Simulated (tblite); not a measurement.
**BGeH3S (SMILES [BH]1[S][GeH2]1): GFN1-xTB**

Aim: the energy difference between two shapes of BGeH3S at GFN1-xTB, from 2 runs. 

The calculation is run with tblite 0.8.0.

23 further runs of the same task are left out: 23 set aside as unsound or not needed.

### Step 1. The system as given

BGeH3S has 6 atoms, charge 0, and is taken as a singlet. As SMILES, `[BH]1[S][GeH2]1`. Geometry: optimised at GFN1-xTB.

Bond lengths: B1–S2 1.766 Å, B1–Ge3 1.971 Å, S2–Ge3 2.314 Å, B1–H4 1.178 Å, Ge3–H5 1.485 Å, Ge3–H6 1.485 Å. Angles: B1–S2–Ge3 55.9°, S2–B1–Ge3 76.3°, B1–Ge3–S2 47.9°, S2–B1–H4 137.1°, Ge3–B1–H4 146.6°, B1–Ge3–H5 124.0°, B1–Ge3–H6 124.1°, S2–Ge3–H5 104.3°, S2–Ge3–H6 104.3°, H5–Ge3–H6 108.3°.

### Step 2. The harmonic vibrations at GFN1-xTB

molecule.xyz

```xyz
6

B     -0.659816    -0.985759    -0.165751
S      0.941834    -1.221625     0.539651
Ge     0.078843     0.838668    -0.062997
H     -1.573929    -1.661263    -0.475474
H      1.072814     1.387983    -1.020014
H      0.140265     1.642005     1.184583
```

run.py

```python
import json
import numpy as np
from tblite.interface import Calculator
from tblite.interface import symbols_to_numbers
from ase.data import atomic_masses

symbols = list(map(str, np.loadtxt("molecule.xyz", skiprows=2, usecols=0, dtype=str, ndmin=1)))
numbers = np.array(symbols_to_numbers(symbols))
positions = np.loadtxt("molecule.xyz", skiprows=2, usecols=(1, 2, 3), ndmin=2) / 0.529177210903

calculator = Calculator("GFN1-xTB", numbers, positions, charge=0, uhf=0)
calculator.set("verbosity", 0)
calculator.set("accuracy", 0.01)
wfn = calculator.singlepoint()
h = 0.005  # bohr
n = positions.size
H, D = np.zeros((n, n)), np.zeros((n, 3))
for a in range(n):
    g, d = [], []
    for sign in (1, -1):
        x = positions.ravel().copy()
        x[a] += sign * h
        calculator.update(x.reshape(-1, 3))
        y = calculator.singlepoint()
        g.append(y.get('gradient').ravel())
        d.append(y.get('dipole'))
    H[a], D[a] = (g[0] - g[1]) / (2 * h), (d[0] - d[1]) / (2 * h)
mass = np.repeat(atomic_masses[numbers], 3)
H = (H + H.T) / 2 / np.sqrt(np.outer(mass, mass))
# project out translations and rotations
com = positions - atomic_masses[numbers] @ positions / atomic_masses[numbers].sum()
T = [np.tile(v, len(numbers)) for v in np.eye(3)] + [np.cross(com, v).ravel() for v in np.eye(3)]
U, sv, _ = np.linalg.svd((np.array(T) * np.sqrt(mass)).T)
Q = U[:, (sv > 1e-3 * sv.max()).sum():]
w, V = np.linalg.eigh(Q.T @ H @ Q)
freq = np.sign(w) * np.sqrt(np.abs(w)) * 5140.487
inten = (((Q @ V).T / np.sqrt(mass)) @ D) ** 2
inten = inten.sum(axis=1) * 974.88
print(f"E = {wfn.get('energy'):.8f} Eh, max gradient {np.abs(wfn.get('gradient')).max():.2e} Eh/bohr")
print("mode   frequency/cm^-1   IR/(km/mol)")
for i, (v, s) in enumerate(zip(freq, inten), 1):
    print(f"{i:4d} {v:14.2f} {s:14.3f}")
zpe = freq[freq > 0].sum() / 2 / 219474.63
print(f"imaginary modes: {(freq < -10).sum()}, zero-point energy {zpe:.6f} Eh = {zpe * 2625.4996:.4f} kJ/mol")
out = {k: np.asarray(wfn.get(k)).tolist() for k in ("energy", "gradient", "charges", "dipole", "orbital-energies", "orbital-occupations")}
out.update(symbols=symbols, positions=(positions * 0.529177210903).tolist(), frequencies=freq.tolist(), intensities=inten.tolist(), zpe=zpe)
json.dump(out, open("results.json", "w"))
```

Run with:

```
python run.py
```

The log of the run:

```text
E = -8.38633883 Eh, max gradient 1.64e-05 Eh/bohr
mode   frequency/cm^-1   IR/(km/mol)
   1         240.17         12.785
   2         394.62         21.243
   3         500.49         96.487
   4         558.42         28.319
   5         615.64          9.627
   6         639.31         27.190
   7         794.46        264.463
   8         881.91         45.651
   9         922.41         69.338
  10        2188.23        577.298
  11        2202.07        202.462
  12        2535.34        184.282
imaginary modes: 0, zero-point energy 0.028416 Eh = 74.6055 kJ/mol
```

Run time: 0.53 s. Hardware: 1 thread of Intel Xeon at 2.70GHz, shared host.

### Step 3. The distorted shape: energy and gradient at GFN1-xTB

calc.py

```python
# GFN1-xTB energy and gradient with ASE
import json
import numpy as np
from ase import Atom, Atoms
from tblite.ase import TBLite
from ase.units import kJ, mol as mol_
from ase.units import Debye

system = Atoms([
    Atom("B", (-0.902976, -1.547527, -1.220064)),
    Atom("S", (0.628544, -1.682437, -0.554774)),
    Atom("Ge", (-0.388646, 0.417863, -1.228654)),
    Atom("H", (-1.816566, -2.178507, -1.535004)),
    Atom("H", (0.857754, 0.820313, -2.017514)),
    Atom("H", (0.235320, 1.582420, 1.187290)),
])
start = system.get_positions()

system.calc = TBLite(
    method="GFN1-xTB",
    charge=0,
    accuracy=0.1,
    spin_polarization=1.0,
    verbosity=0,
)
print(f"Energy: {system.get_potential_energy() / (kJ / mol_):.6f} kJ/mol")
print(f"Dipole: {np.linalg.norm(system.get_dipole_moment()) / Debye:.4f} D")
for a, q in zip(system, system.get_charges()):
    print(f"{a.symbol}{a.index + 1} {q:+.4f}")
print("Forces (eV/angstrom):")
for a, F in zip(system, system.get_forces()):
    print(f"{a.symbol:<2} {F[0]:11.6f} {F[1]:11.6f} {F[2]:11.6f}")
json.dump(dict(energy=system.get_potential_energy(), forces=system.get_forces().tolist(), dipole=system.get_dipole_moment().tolist(), charges=system.get_charges().tolist(),
               symbols=system.get_chemical_symbols(), start=start.tolist(), final=system.positions.tolist()), open("results.json", "w"))
```

Run with:

```
python calc.py
```

The log of the run:

```text
Energy: -21752.774690 kJ/mol
Dipole: 5.4160 D
B1 +0.2211
S2 -0.1278
Ge3 +0.1904
H4 -0.0460
H5 -0.0558
H6 -0.1820
Forces (eV/angstrom):
B    -0.628006    0.223959   -0.116742
S     0.979090   -0.018165    0.235122
Ge    0.932689    0.578183    1.244818
H    -0.445845   -0.144743   -0.179459
H    -0.404183   -0.010386    0.393737
H    -0.433744   -0.628848   -1.577477
```

It took 0.33 s on 1 thread of Intel Xeon at 2.70GHz, shared host.

### Step 4. Summary of results

Level: GFN1-xTB.

```
                                 quantity        value
                first shape: total energy  -8.38634 Eh
               first shape: dipole moment       1.54 D
                 first shape: HOMO energy    -11.07 eV
                 first shape: LUMO energy     -8.32 eV
               first shape: HOMO–LUMO gap      2.76 eV
    first shape: largest force on an atom   0.001 eV/Å
  first shape: lowest harmonic wavenumber     240 cm⁻¹
 first shape: highest harmonic wavenumber    2535 cm⁻¹
           first shape: zero-point energy  74.6 kJ/mol
            distorted shape: total energy  -8.28519 Eh
           distorted shape: dipole moment       5.42 D
distorted shape: largest force on an atom   1.753 eV/Å
   energy change with the atoms displaced     2.752 eV
```

What this shows: With the atoms displaced the energy rises by 2.75 eV (63 kcal/mol). All 12 modes (first shape) are real, so the shape is a minimum at this level. Mulliken charges (first shape) run from -0.13 on S2 to +0.21 on B1.
